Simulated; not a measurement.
# Sn2O3: a trial structure relaxed, part 2 of 3

Aim: relax a trial structure of Sn2O3 and see where it ends.

DFT PBE, scalar-relativistic, plane waves, PAW.

## (3) A loose first relaxation

input.yaml reads:

```yaml
crystal:
  lattice:
    - [2.54233999, -3.62612977, 0.0]
    - [2.54233999, 3.62612977, 0.0]
    - [0.0, 0.0, 4.39289947]
  atoms:
    - { symbol: Sn, position: [0.73923599, 0.26076401, 0.0] }
    - { symbol: Sn, position: [0.26076401, 0.73923599, 0.0] }
    - { symbol: O, position: [0.90011014, 0.09988986, 0.5] }
    - { symbol: O, position: [0.09988986, 0.90011014, 0.5] }
    - { symbol: O, position: [0.0, 0.0, 0.0] }
basis:
  ecutwfc: 420
kpoints:
  mp_grid: { grid: [4, 4, 4] }
hamiltonian:
  xc: pbe
scf:
  occupations: { method: gaussian, width: 0.1 }
  lower_state_search: "off"
output:
  forces: true
  stress: true
  eigenvalues: true
relax:
  adjacent_minimum: "off"
  f_tol: 0.04
  max_steps: 70
  cell: { stress_tol: 0.4 }
```

Launch:

```console
> dft run input.yaml --threads 1 --pin off --max-ram 2560MiB --backend cpu --events-out ev --progress --plain --runs-dir out
```

What it wrote:

```text
Warning: RAYON_NUM_THREADS=1 ignored (pool sized by the plan → 1); use --threads N
Engine: dft, aarch64-unknown-linux-gnu
Pseudopotentials: kind: paw
Pseudopotential: Sn, paw, valence charge 14, recommended cutoff 420 eV (normal), Sn.paw
Pseudopotential: O, paw, valence charge 6, recommended cutoff 420 eV (normal), O.paw
Functional definition: PBE
  parameter kappa = 0.804
  parameter beta = 0.06672455060314922
  exchange = pbe_x(kappa = kappa, mu = beta*pi^2/3)
  correlation = pbe_c(beta = beta)
Crystal: 5 atoms, lattice volume = 80.995 Å³
Basis set: ecut = 420 eV, 1607 PW (Γ), exchange–correlation on 60×60×60 points (8 copies of the dense FFT grid, shifted against one another)
Bands: 28, of which v1, the nominal top of the filled ones, is band 23 counted from 1 (22 counted from 0)
Symmetry: 8 space group operations
Space group: Cmmm (ITA 65), of the structure as read, at distance tolerance 4.3e-5 Å
k-points: 21 of 64
Non-local potential: Sn, projectors of the file, l = 0: 2, l = 1: 2, l = 2: 2, l = 3: 2
Non-local potential: O, projectors of the file, l = 0: 2, l = 1: 2, l = 2: 1
PAW form: soft (Blöchl's): semilocal exchange-correlation on the pseudo side does not see the compensation charge
PAW one-centre angular grid: Sn, 590 points (default); XC on 64 Gauss nodes
PAW one-centre angular grid: O, 110 points (default); XC on 64 Gauss nodes
Initial density: superposition of atomic densities (neutral atoms: chi_scale 0, normalization atom), corrected by the library's trained network
Initial wavefunctions: pseudopotential atomic-orbital guess
Functional: x = pbe(κ = 0.804, μ = 0.2195149727645171), c = pbe(β = 0.06672455060314922)
SCF iter   1: F=—  HF=-13741.784349 eV  |F-HF|=—  |Δ(HF+E_count)|=         —  Δρ=8.70e-3  dr2=8.32e-2  ethr=1.77e-3  ⟨swp⟩=6.9  Hψ=2766  notcnv=0
preconditioner: auto → LDOS  [metal: Δε(μ)=0.001 eV  Ē_g=17.031 eV  σ=0.100 eV  W_gap=0.01  n_scr=22 (ndim 8)  ℏωp=28.0 eV  f_vac=0.096  D(μ)=4.13/eV (n_scr^D=36)  β→1.0]
SCF iter   2: F=—  HF=-13741.778280 eV  |F-HF|=—  |Δ(HF+E_count)|=   6.07e-3  Δρ=3.43e-3  dr2=7.12e-3  ethr=1.81e-4  ⟨swp⟩=2.0  Hψ=854  notcnv=0  defer=8
SCF iter   3: F=—  HF=-13741.778631 eV  |F-HF|=—  |Δ(HF+E_count)|=   3.51e-4  Δρ=2.25e-3  dr2=5.07e-3  ethr=1.55e-5  ⟨swp⟩=2.0  Hψ=1050  notcnv=0  defer=8
SCF iter   4: F=—  HF=-13741.778175 eV  |F-HF|=—  |Δ(HF+E_count)|=   4.57e-4  Δρ=1.35e-3  dr2=1.64e-3  ethr=1.10e-5  ⟨swp⟩=2.0  Hψ=1003  notcnv=0  defer=8
SCF iter   5: F=—  HF=-13741.778133 eV  |F-HF|=—  |Δ(HF+E_count)|=   4.12e-5  Δρ=5.55e-4  dr2=1.61e-4  ethr=3.57e-6  ⟨swp⟩=1.0  Hψ=577  notcnv=0  defer=8
SCF iter   6: F=—  HF=-13741.778190 eV  |F-HF|=—  |Δ(HF+E_count)|=   5.68e-5  Δρ=2.34e-4  dr2=3.62e-5  ethr=3.51e-7  ⟨swp⟩=1.9  Hψ=736  notcnv=0  defer=8
SCF iter   7: F=—  HF=-13741.777863 eV  |F-HF|=—  |Δ(HF+E_count)|=   3.28e-4  Δρ=5.78e-5  dr2=2.78e-6  ethr=7.86e-8  ⟨swp⟩=1.3  Hψ=585  notcnv=0  defer=7
SCF iter   8: F=-13741.777863 eV  HF=-13741.777863 eV  |F-HF|=1.64e-9  |Δ(HF+E_count)|=   7.37e-8  Δρ=7.27e-6  dr2=2.73e-8  ethr=2.17e-10  ⟨swp⟩=7.2  Hψ=2957  notcnv=0
SCF 1 converged in 8 iterations: F = -13741.777863 eV  dr2 = 2.73e-8
relax step   1: F+E_penalty+E_count = -13741.77786285 eV  Δ(F+E_penalty+E_count) = +0.000e0 eV  max|allowed force component| = 5.337e-1 eV/Å  Δτ_max = 0.0000 Å  P = +21.848 GPa  Ω = 80.995 Å³  (8 SCF iters, dr2 threshold 1.00e-7 eV, accepted)
Crystal: 5 atoms, lattice volume = 87.858 Å³
Basis set: ecut = 420 eV, 1739 PW (Γ), exchange–correlation on 60×60×60 points (8 copies of the dense FFT grid, shifted against one another)
Initial density: handed on by an earlier stage of this run
Initial wavefunctions: those handed on with the density
iter 1 solved again at ethr=5.01e-4 eV; its pass at ethr=3.10e-3 eV (dr2=2.31e-1 eV) is discarded
SCF iter   1: F=—  HF=-13742.690273 eV  |F-HF|=—  |Δ(HF+E_count)|=         —  Δρ=1.28e-2  dr2=2.30e-1  ethr=5.01e-4  ⟨swp⟩=1.0  Hψ=3321  notcnv=0
preconditioner: auto → LDOS  [metal: Δε(μ)=0.061 eV  Ē_g=16.655 eV  σ=0.100 eV  W_gap=0.33  n_scr=22 (ndim 8)  ℏωp=26.9 eV  f_vac=0.124  D(μ)=3.49/eV (n_scr^D=22)  β→1.0]
SCF iter   2: F=—  HF=-13742.656365 eV  |F-HF|=—  |Δ(HF+E_count)|=   3.39e-2  Δρ=7.78e-3  dr2=4.11e-2  ethr=4.99e-4  ⟨swp⟩=2.1  Hψ=822  notcnv=0
SCF iter   3: F=—  HF=-13742.656500 eV  |F-HF|=—  |Δ(HF+E_count)|=   1.35e-4  Δρ=4.06e-3  dr2=1.88e-2  ethr=8.93e-5  ⟨swp⟩=3.0  Hψ=1303  notcnv=0  defer=4
SCF iter   4: F=—  HF=-13742.655568 eV  |F-HF|=—  |Δ(HF+E_count)|=   9.32e-4  Δρ=2.19e-3  dr2=4.84e-3  ethr=4.09e-5  ⟨swp⟩=1.0  Hψ=579  notcnv=0  defer=4
SCF iter   5: F=—  HF=-13742.655505 eV  |F-HF|=—  |Δ(HF+E_count)|=   6.23e-5  Δρ=7.64e-4  dr2=3.03e-4  ethr=1.05e-5  ⟨swp⟩=1.0  Hψ=579  notcnv=0  defer=4
SCF iter   6: F=—  HF=-13742.655351 eV  |F-HF|=—  |Δ(HF+E_count)|=   1.54e-4  Δρ=3.34e-4  dr2=8.31e-5  ethr=6.59e-7  ⟨swp⟩=2.8  Hψ=1107  notcnv=0  defer=4
SCF iter   7: F=—  HF=-13742.655360 eV  |F-HF|=—  |Δ(HF+E_count)|=   8.67e-6  Δρ=9.96e-5  dr2=9.29e-6  ethr=1.81e-7  ⟨swp⟩=1.0  Hψ=579  notcnv=0  defer=4
SCF iter   8: F=-13742.655361 eV  HF=-13742.655361 eV  |F-HF|=1.02e-7  |Δ(HF+E_count)|=   8.88e-7  Δρ=1.47e-5  dr2=1.99e-7  ethr=1.09e-9  ⟨swp⟩=7.0  Hψ=2788  notcnv=0
SCF 2 converged in 8 iterations: F = -13742.655361 eV  dr2 = 1.99e-7
relax step   2: F+E_penalty+E_count = -13742.65536060 eV  Δ(F+E_penalty+E_count) = -8.775e-1 eV  max|allowed force component| = 2.076e-1 eV/Å  Δτ_max = 0.0073 Å  P = +11.929 GPa  Ω = 87.858 Å³  energy of the carried Pulay correction = -2.069e-2 eV  (8 SCF iters, dr2 threshold 5.00e-7 eV, accepted)
Crystal: 5 atoms, lattice volume = 96.915 Å³
Basis set: ecut = 420 eV, 1883 PW (Γ), exchange–correlation on 60×60×60 points (8 copies of the dense FFT grid, shifted against one another)
iter 1 solved again at ethr=4.34e-4 eV; its pass at ethr=3.10e-3 eV (dr2=2.00e-1 eV) is discarded
SCF iter   1: F=—  HF=-13743.276786 eV  |F-HF|=—  |Δ(HF+E_count)|=         —  Δρ=1.20e-2  dr2=1.98e-1  ethr=4.34e-4  ⟨swp⟩=1.0  Hψ=3657  notcnv=0
preconditioner: auto → LDOS  [metal: Δε(μ)=0.086 eV  Ē_g=16.426 eV  σ=0.100 eV  W_gap=0.43  n_scr=22 (ndim 8)  ℏωp=25.6 eV  f_vac=0.152  D(μ)=2.15/eV (n_scr^D=16)  β→1.0]
SCF iter   2: F=—  HF=-13743.298694 eV  |F-HF|=—  |Δ(HF+E_count)|=   2.19e-2  Δρ=1.97e-2  dr2=6.25e-1  ethr=4.29e-4  ⟨swp⟩=3.6  Hψ=1209  notcnv=0  recentre
SCF iter   3: F=—  HF=-13743.248588 eV  |F-HF|=—  |Δ(HF+E_count)|=   5.01e-2  Δρ=5.03e-3  dr2=3.73e-2  ethr=4.29e-4  ⟨swp⟩=2.5  Hψ=1026  notcnv=0  defer=7
SCF iter   4: F=—  HF=-13743.243939 eV  |F-HF|=—  |Δ(HF+E_count)|=   4.65e-3  Δρ=9.91e-4  dr2=1.23e-3  ethr=8.10e-5  ⟨swp⟩=1.1  Hψ=583  notcnv=0  defer=7
SCF iter   5: F=—  HF=-13743.243797 eV  |F-HF|=—  |Δ(HF+E_count)|=   1.42e-4  Δρ=1.49e-4  dr2=2.06e-5  ethr=2.67e-6  ⟨swp⟩=2.0  Hψ=708  notcnv=0  defer=7
SCF iter   6: F=—  HF=-13743.244026 eV  |F-HF|=—  |Δ(HF+E_count)|=   2.30e-4  Δρ=5.19e-5  dr2=2.75e-6  ethr=4.48e-8  ⟨swp⟩=2.0  Hψ=853  notcnv=0  defer=7
SCF iter   7: F=-13743.244027 eV  HF=-13743.244027 eV  |F-HF|=1.05e-7  |Δ(HF+E_count)|=   9.75e-7  Δρ=1.43e-5  dr2=2.15e-7  ethr=1.09e-9  ⟨swp⟩=8.0  Hψ=2673  notcnv=0
SCF 3 converged in 7 iterations: F = -13743.244027 eV  dr2 = 2.15e-7
relax step   3: F+E_penalty+E_count = -13743.24402716 eV  Δ(F+E_penalty+E_count) = -5.887e-1 eV  max|allowed force component| = 1.112e0 eV/Å  Δτ_max = 0.0334 Å  P = +4.457 GPa  Ω = 96.915 Å³  energy of the carried Pulay correction = -4.556e-2 eV  (7 SCF iters, dr2 threshold 5.00e-7 eV, accepted)
[... from here on, the SCF cycles and remarks between the steps are left out ...]
relax step   4: F+E_penalty+E_count = -13743.55420062 eV  Δ(F+E_penalty+E_count) = -3.102e-1 eV  max|allowed force component| = 3.214e-1 eV/Å  Δτ_max = 0.1099 Å  P = +1.258 GPa  Ω = 108.979 Å³  energy of the carried Pulay correction = -7.506e-2 eV  (7 SCF iters, dr2 threshold 5.00e-7 eV, accepted)
relax step   5: F+E_penalty+E_count = -13743.54983627 eV  Δ(F+E_penalty+E_count) = +4.364e-3 eV  max|allowed force component| = 5.085e-1 eV/Å  Δτ_max = 0.0513 Å  P = +0.666 GPa  Ω = 113.016 Å³  energy of the carried Pulay correction = -8.413e-2 eV  (6 SCF iters, dr2 threshold 5.00e-7 eV, accepted)
relax step   6: F+E_penalty+E_count = -13743.56198523 eV  Δ(F+E_penalty+E_count) = -1.215e-2 eV  max|allowed force component| = 2.078e-1 eV/Å  Δτ_max = 0.0362 Å  P = -0.365 GPa  Ω = 111.837 Å³  energy of the carried Pulay correction = -8.152e-2 eV  (6 SCF iters, dr2 threshold 5.00e-7 eV, accepted)
relax step   7: F+E_penalty+E_count = -13743.56365475 eV  Δ(F+E_penalty+E_count) = -1.670e-3 eV  max|allowed force component| = 3.485e-2 eV/Å  Δτ_max = 0.0012 Å  P = -0.005 GPa  Ω = 111.794 Å³  energy of the carried Pulay correction = -8.142e-2 eV  (5 SCF iters, dr2 threshold 5.00e-7 eV, accepted)
relax step   8: F+E_penalty+E_count = -13743.99597741 eV  Δ(F+E_penalty+E_count) = -4.323e-1 eV  max|allowed force component| = 6.332e-2 eV/Å  Δτ_max = 0.0000 Å  P = +4.243 GPa  Ω = 111.794 Å³  stress off target by 5.65e0 GPa  SCF on the basis re-selected at this cell (its energy is not comparable with the rows above)  (8 SCF iters)
relax step   9: F+E_penalty+E_count = -13744.16106776 eV  Δ(F+E_penalty+E_count) = -1.651e-1 eV  max|allowed force component| = 1.499e-1 eV/Å  Δτ_max = 0.0212 Å  P = +1.830 GPa  Ω = 121.407 Å³  energy of the carried Pulay correction = -3.281e-2 eV  (7 SCF iters, dr2 threshold 5.00e-7 eV, accepted)
relax step  10: F+E_penalty+E_count = -13744.18848082 eV  Δ(F+E_penalty+E_count) = -2.741e-2 eV  max|allowed force component| = 2.607e-1 eV/Å  Δτ_max = 0.0735 Å  P = +0.357 GPa  Ω = 133.320 Å³  energy of the carried Pulay correction = -9.230e-2 eV  (7 SCF iters, dr2 threshold 5.00e-7 eV, accepted)
relax step  11: F+E_penalty+E_count = -13744.18838967 eV  Δ(F+E_penalty+E_count) = +9.115e-5 eV  max|allowed force component| = 2.032e-2 eV/Å  Δτ_max = 0.0159 Å  P = -0.071 GPa  Ω = 134.605 Å³  energy of the carried Pulay correction = -9.776e-2 eV  (6 SCF iters, dr2 threshold 5.00e-7 eV, accepted)
relax step  12: F+E_penalty+E_count = -13744.19027559 eV  Δ(F+E_penalty+E_count) = -1.886e-3 eV  max|allowed force component| = 5.570e-2 eV/Å  Δτ_max = 0.0222 Å  P = +0.005 GPa  Ω = 134.968 Å³  energy of the carried Pulay correction = -9.818e-2 eV  (8 SCF iters, accepted)
relax step  13: F+E_penalty+E_count = -13744.19261797 eV  Δ(F+E_penalty+E_count) = -2.342e-3 eV  max|allowed force component| = 5.943e-3 eV/Å  Δτ_max = 0.0016 Å  P = +0.001 GPa  Ω = 134.555 Å³  energy of the carried Pulay correction = -9.608e-2 eV  (4 SCF iters, dr2 threshold 1.94e-7 eV, accepted)
relax step  14: F+E_penalty+E_count = -13744.31065740 eV  Δ(F+E_penalty+E_count) = -1.180e-1 eV  max|allowed force component| = 4.950e-2 eV/Å  Δτ_max = 0.0000 Å  P = +0.645 GPa  Ω = 134.555 Å³  stress off target by 7.34e-1 GPa  SCF on the basis re-selected at this cell (its energy is not comparable with the rows above)  (8 SCF iters)
relax step  15: F+E_penalty+E_count = -13744.31531472 eV  Δ(F+E_penalty+E_count) = -4.657e-3 eV  max|allowed force component| = 7.290e-2 eV/Å  Δτ_max = 0.0211 Å  P = +0.218 GPa  Ω = 138.856 Å³  energy of the carried Pulay correction = -9.006e-3 eV  (6 SCF iters, dr2 threshold 5.00e-7 eV, accepted)
relax step  16: F+E_penalty+E_count = -13744.30682665 eV  Δ(F+E_penalty+E_count) = +8.488e-3 eV  max|allowed force component| = 9.102e-2 eV/Å  Δτ_max = 0.0349 Å  P = +0.023 GPa  Ω = 143.787 Å³  energy of the carried Pulay correction = -2.215e-2 eV  (6 SCF iters, dr2 threshold 4.59e-7 eV, accepted)
relax step  17: F+E_penalty+E_count = -13744.30940191 eV  Δ(F+E_penalty+E_count) = -2.575e-3 eV  max|allowed force component| = 5.769e-3 eV/Å  Δτ_max = 0.0007 Å  P = -0.021 GPa  Ω = 143.296 Å³  energy of the carried Pulay correction = -2.026e-2 eV  (5 SCF iters, dr2 threshold 5.00e-7 eV, accepted)
Basis set: ecut = 420 eV, 2825 PW (Γ), exchange–correlation on 80×80×72 points (8 copies of the dense FFT grid, shifted against one another)
iter 1 solved again at ethr=4.52e-7 eV; its pass at ethr=3.10e-3 eV (dr2=2.08e-4 eV) is discarded
SCF iter   1: F=—  HF=-13744.329146 eV  |F-HF|=—  |Δ(HF+E_count)|=         —  Δρ=4.14e-4  dr2=5.12e-5  ethr=4.52e-7  ⟨swp⟩=3.1  Hψ=4189  notcnv=0
preconditioner: auto → LDOS  [metal: Δε(μ)=0.039 eV  Ē_g=16.184 eV  σ=0.100 eV  W_gap=0.21  n_scr=22 (ndim 8)  ℏωp=21.0 eV  f_vac=0.305  D(μ)=5.82/eV (n_scr^D=44)  β→1.0]
SCF iter   2: F=—  HF=-13744.330530 eV  |F-HF|=—  |Δ(HF+E_count)|=   1.38e-3  Δρ=2.23e-4  dr2=7.54e-5  ethr=1.11e-7  ⟨swp⟩=2.1  Hψ=1102  notcnv=0
SCF iter   3: F=—  HF=-13744.330520 eV  |F-HF|=—  |Δ(HF+E_count)|=   9.69e-6  Δρ=7.59e-5  dr2=6.90e-6  ethr=1.11e-7  ⟨swp⟩=2.0  Hψ=842  notcnv=0
SCF iter   4: F=—  HF=-13744.330519 eV  |F-HF|=—  |Δ(HF+E_count)|=   1.38e-6  Δρ=2.23e-5  dr2=3.96e-7  ethr=1.50e-8  ⟨swp⟩=2.0  Hψ=808  notcnv=0
SCF iter   5: F=—  HF=-13744.330522 eV  |F-HF|=—  |Δ(HF+E_count)|=   2.73e-6  Δρ=5.44e-6  dr2=4.23e-8  ethr=8.60e-10  ⟨swp⟩=2.0  Hψ=663  notcnv=0
SCF iter   6: F=—  HF=-13744.330522 eV  |F-HF|=—  |Δ(HF+E_count)|=   7.43e-9  Δρ=2.37e-6  dr2=5.60e-9  ethr=9.20e-11  ⟨swp⟩=2.0  Hψ=717  notcnv=0
SCF iter   7: F=-13744.330522 eV  HF=-13744.330522 eV  |F-HF|=3.86e-10  |Δ(HF+E_count)|=  7.60e-10  Δρ=5.01e-7  dr2=2.02e-10  ethr=6.96e-12  ⟨swp⟩=5.0  Hψ=2013  notcnv=0
SCF 18 converged in 7 iterations: F = -13744.330522 eV  dr2 = 2.02e-10
relax step  18: F+E_penalty+E_count = -13744.33052179 eV  Δ(F+E_penalty+E_count) = -2.112e-2 eV  max|allowed force component| = 1.155e-2 eV/Å  Δτ_max = 0.0000 Å  P = -0.018 GPa  Ω = 143.296 Å³  stress off target by 3.08e-2 GPa  SCF on the basis re-selected at this cell (its energy is not comparable with the rows above)  (7 SCF iters)
basis re-selected at this cell: Δ(F+E_penalty+E_count) = -2.112e-2 eV, ΔP = +0.003 GPa vs the last step (what re-selecting the basis moved, of the pressure what is left beyond the Pulay correction that the steps carried, after the strain that the cell walked since its last selection, with what the two solves' SCF thresholds leave and, on support functions, any second-order correction that the steps lacked; it is no measure of the basis error at this ecutwfc). The dense FFT grid was sized anew with the basis: this SCF ran on 40×40×36 points, the steps before it on 36×36×36, so part of this shift can come from that change (see relax.cell in the input reference). This SCF's stress stands 3.08e-2 GPa from its target on what of the cell is left free (relax.cell.stress_tol is 4.00e-1 GPa) and its largest allowed force component is 1.16e-2 eV/Å (relax.f_tol is 4.00e-2 eV/Å): within both
SCF converged after 7 iterations
Free energy (F): -13744.330522 eV
Harris-Foulkes:  -13744.330522 eV  (|F-HF|=3.86e-10)
Internal energy: -13744.301408 eV  (E = F + TS)
E sigma→0 (E₀):  -13744.315965 eV
Entropy (-TS):   -0.029114 eV (-5.823 meV/atom)
Fermi energy:    3.066631 eV
--- Per-component energies (eV) ---
  E_band       = -483.283675
  E_kinetic    = 888.134811
  E_local      = -4850.595548  (includes V_loc(G=0)·N_el)
  E_nonlocal   = 80.917450
  E_hartree    = 2339.424320
  E_xc         = -980.839423
  E_vxc        = -466.445506  (∫ρ·V_xc dr)
  E_paw        = -8744.372891  (= ΣΔE_a)
  E_vpaw       = -814.151157  (= ΣTr[D̂ρ^β])
  E_aug_tail   = 0.007058  (compensation charges beyond the density's cutoff)
  E_ewald      = -2476.977184
  E_smearing   = -0.029114  (= −TS)
  E_closure    = -0.000000  (closes the sum)
  Σ components = -13744.330522   (vs F -13744.330522, Δ=0.00e0)
--- Forces (eV/Å), atoms counted from 1 ---
  atom   1  Sn    -0.00000000    -0.00444476    -0.00000000
  atom   2  Sn     0.00000000     0.00444476     0.00000000
  atom   3  O      0.00000000    -0.01155149     0.00000000
  atom   4  O     -0.00000000     0.01155149    -0.00000000
  atom   5  O      0.00000000    -0.00000000     0.00000000
  max |Σ_I F_I| component: 2.08e-17 eV/Å
--- Stress (GPa, compression-positive) ---
       -0.030768      -0.000000       0.000000
       -0.000000      -0.007717      -0.000000
        0.000000      -0.000000      -0.016009
  P = ⅓ Tr σ = -0.0182 GPa (-0.182 kbar)
--- Band table (eV; the first three rows and the last of 21) ---
  k-point 0: bands = ["-20.1695", "-19.1267", "-18.6355", "-18.6028", "-18.5903", "-18.5164", "-18.4575", "-18.4525", "-18.4449", "-18.4356", "-18.3913", "-14.6258", "-11.0682", "-4.3615", "-4.3037", "-3.0464", "-2.6841", "-2.0902", "0.0717", "1.0312", "1.1299", "1.2626", "2.1860", "3.2413", "4.5468", "7.1293", "7.2403", "8.2995"]
  k-point 1: bands = ["-20.1609", "-19.1321", "-18.6379", "-18.6021", "-18.5905", "-18.5165", "-18.4566", "-18.4475", "-18.4449", "-18.4363", "-18.3913", "-14.6518", "-11.0560", "-4.4646", "-4.1475", "-3.2520", "-2.3195", "-2.0542", "0.0142", "0.7582", "1.1523", "1.1539", "2.5817", "3.0808", "4.1708", "6.3380", "7.5263", "8.5586"]
  k-point 2: bands = ["-20.1520", "-19.1376", "-18.6401", "-18.6014", "-18.5907", "-18.5166", "-18.4556", "-18.4448", "-18.4426", "-18.4371", "-18.3913", "-14.6777", "-11.0438", "-4.5633", "-3.8196", "-3.6254", "-2.0161", "-1.8020", "-0.0449", "0.1013", "1.1828", "1.2976", "2.8951", "3.0889", "3.9114", "5.5324", "7.8102", "8.7883"]
  k-point 20: bands = ["-20.1509", "-19.1122", "-18.6560", "-18.6032", "-18.5914", "-18.5161", "-18.4736", "-18.4462", "-18.4332", "-18.4231", "-18.4109", "-14.6259", "-11.0680", "-5.8100", "-3.4830", "-2.3427", "-2.0697", "-0.8756", "-0.3690", "-0.2170", "0.2286", "2.6816", "3.0294", "3.0703", "3.1035", "5.0246", "6.2033", "8.6335"]
--- Relaxed structure (15 steps of the walk, 15 accepted, 3 SCFs on fresh bases) ---
  F+E_penalty+E_count = -13744.33052179 eV   max|allowed force component| = 1.155e-2 eV/Å   (the final SCF, on the basis selected at the relaxed cell)
  cell:  # Å, volume = 143.2956 Å³
    - [3.1092886691351103, -4.496276558918078, 4.07292538906841e-33]
    - [3.1092886691351103, 4.496276558918078, 9.026202139066096e-33]
    - [1.1316965984515014e-32, 3.0003403339075977e-33, 5.124939747307255]
  atoms:
    - { symbol: Sn, position: [0.7879475035691135, 0.21205249643088614, -1.7105694144590052e-49] }
    - { symbol: Sn, position: [0.21205249643088614, 0.7879475035691135, 3.4211388289180104e-49] }
    - { symbol: O, position: [0.9259890786667647, 0.07401092133323484, 0.5] }
    - { symbol: O, position: [0.07401092133323484, 0.9259890786667647, 0.5] }
    - { symbol: O, position: [8.371917927690072e-20, -8.371917927690368e-20, -3.7092061506874214e-68] }
```

Wall time 79 s (1 thread of Arm Neoverse V1, shared host); peak memory 0.37 GiB.

Step by step:

```csv
step,E - E(step 1) (eV/cell),largest force component (eV/Å),pressure (GPa),volume (Å³)
1,0.0000,0.5337,21.85,81.00
2,-0.8775,0.2076,11.93,87.86
3,-1.4662,1.1115,4.46,96.91
4,-1.7763,0.3214,1.26,108.98
5,-1.7720,0.5085,0.67,113.02
6,-1.7841,0.2078,-0.37,111.84
7,-1.7858,0.0348,-0.01,111.79
8,-2.2181,0.0633,4.24,111.79
9,-2.3832,0.1499,1.83,121.41
10,-2.4106,0.2607,0.36,133.32
11,-2.4105,0.0203,-0.07,134.61
12,-2.4124,0.0557,0.00,134.97
13,-2.4148,0.0059,0.00,134.56
14,-2.5328,0.0495,0.64,134.56
15,-2.5375,0.0729,0.22,138.86
16,-2.5290,0.0910,0.02,143.79
17,-2.5315,0.0058,-0.02,143.30
18,-2.5527,0.0116,-0.02,143.30
```

Step 1 is the start. Steps 8, 14, 18 each repeat the geometry before them on a plane-wave basis chosen anew, so the energy can jump there without any move. The walk judges its steps with a correction for the finite basis (Pulay term) that this column leaves out, so accepted steps can climb here and lower ones be refused.

Lengths and angles in the start's conventional setting:

|  | before | after | change |
| --- | --- | --- | --- |
| a (Å) | 5.085 | 6.219 | +22.3 % |
| b (Å) | 7.252 | 8.993 | +24.0 % |
| c (Å) | 4.393 | 5.125 | +16.7 % |
| volume (Å³/atom) | 16.20 | 28.66 | +76.9 % |
| shortest distance (Å) | 1.449 | 1.331 | -8.1 % |
| space group (0.01 Å) | Cmmm | Cmmm | same |

The end holds layers, chains or molecules that no bond joins, and this functional has no dispersion term, so the space between them comes out too large.

The run keeps the 8 symmetry operations of the start, so it could not have lowered the symmetry.

(Continued in part 3 of 3.)
